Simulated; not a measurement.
# FeB9N9: the cost of one run

Method: DFT PBEsol, plane waves, PAW, scalar-relativistic, collinear spin.

## (1) The structure to begin with

The cell holds 19 atoms (B9FeN9): a = 7.530 Å, b = 7.530 Å, c = 12.000 Å, α = 90.00°, β = 90.00°, γ = 120.00°.

Coordinates:

```xyz
19
Lattice="7.5300 0.0000 0.0000 -3.7650 6.5212 0.0000 0.0000 0.0000 12.0000" Properties=species:S:1:pos:R:3 pbc="T T T"
B     0.0000    0.0000    1.0000
N     1.2550    0.7246    1.0000
B    -1.2550    2.1737    1.0000
N     0.0000    2.8983    1.0000
B    -2.5100    4.3474    1.0000
N    -1.2550    5.0720    1.0000
B     2.5100    0.0000    1.0000
N     3.7650    0.7246    1.0000
B     1.2550    2.1737    1.0000
N     2.5100    2.8983    1.0000
B     0.0000    4.3474    1.0000
N     1.2550    5.0720    1.0000
B     5.0200    0.0000    1.0000
N     6.2750    0.7246    1.0000
B     3.7650    2.1737    1.0000
N     5.0200    2.8983    1.0000
B     2.5100    4.3474    1.0000
N     3.7650    5.0720    1.0000
Fe    1.6474    3.2786    2.8800
```

## (2) Relaxing end A

File input.yaml:

```yaml
crystal:
  lattice:
    - [7.53, 0.0, 0.0]
    - [-3.765, 6.521171, 0.0]
    - [0.0, 0.0, 12.0]
  atoms:
    - { symbol: B, position: [0.0, 0.0, 0.0833333] }
    - { symbol: "N", position: [0.2222222, 0.1111111, 0.0833333] }
    - { symbol: B, position: [0.0, 0.3333333, 0.0833333] }
    - { symbol: "N", position: [0.2222222, 0.4444444, 0.0833333] }
    - { symbol: B, position: [0.0, 0.6666667, 0.0833333] }
    - { symbol: "N", position: [0.2222222, 0.7777778, 0.0833333] }
    - { symbol: B, position: [0.3333333, 0.0, 0.0833333] }
    - { symbol: "N", position: [0.5555556, 0.1111111, 0.0833333] }
    - { symbol: B, position: [0.3333333, 0.3333333, 0.0833333] }
    - { symbol: "N", position: [0.5555556, 0.4444444, 0.0833333] }
    - { symbol: B, position: [0.3333333, 0.6666667, 0.0833333] }
    - { symbol: "N", position: [0.5555556, 0.7777778, 0.0833333] }
    - { symbol: B, position: [0.6666667, 0.0, 0.0833333] }
    - { symbol: "N", position: [0.8888889, 0.1111111, 0.0833333] }
    - { symbol: B, position: [0.6666667, 0.3333333, 0.0833333] }
    - { symbol: "N", position: [0.8888889, 0.4444444, 0.0833333] }
    - { symbol: B, position: [0.6666667, 0.6666667, 0.0833333] }
    - { symbol: "N", position: [0.8888889, 0.7777778, 0.0833333] }
    - { symbol: Fe, position: [0.4701574, 0.5027578, 0.24], spin: 1.0 }
magnetization:
  spin_polarized: true
basis:
  ecutwfc: 420.0
kpoints:
  mp_grid: { grid: [2, 2, 1] }
hamiltonian:
  xc: pbesol
scf:
  occupations: { method: fermi_dirac, width: 0.02 }
  lower_state_search: "off"
relax:
  f_tol: 0.03
  max_steps: 60
  adjacent_minimum: "off"
```

Launch:

```bash
$ dft run input.yaml --threads 2 --pin off --max-ram 5120MiB --backend cpu --events-out ev --progress --plain --runs-dir out
```

**Question.** How long does this run take on 2 threads of Arm Neoverse V2, shared host, and how much memory does it need?

About 78 s, with a peak of 1 GiB.
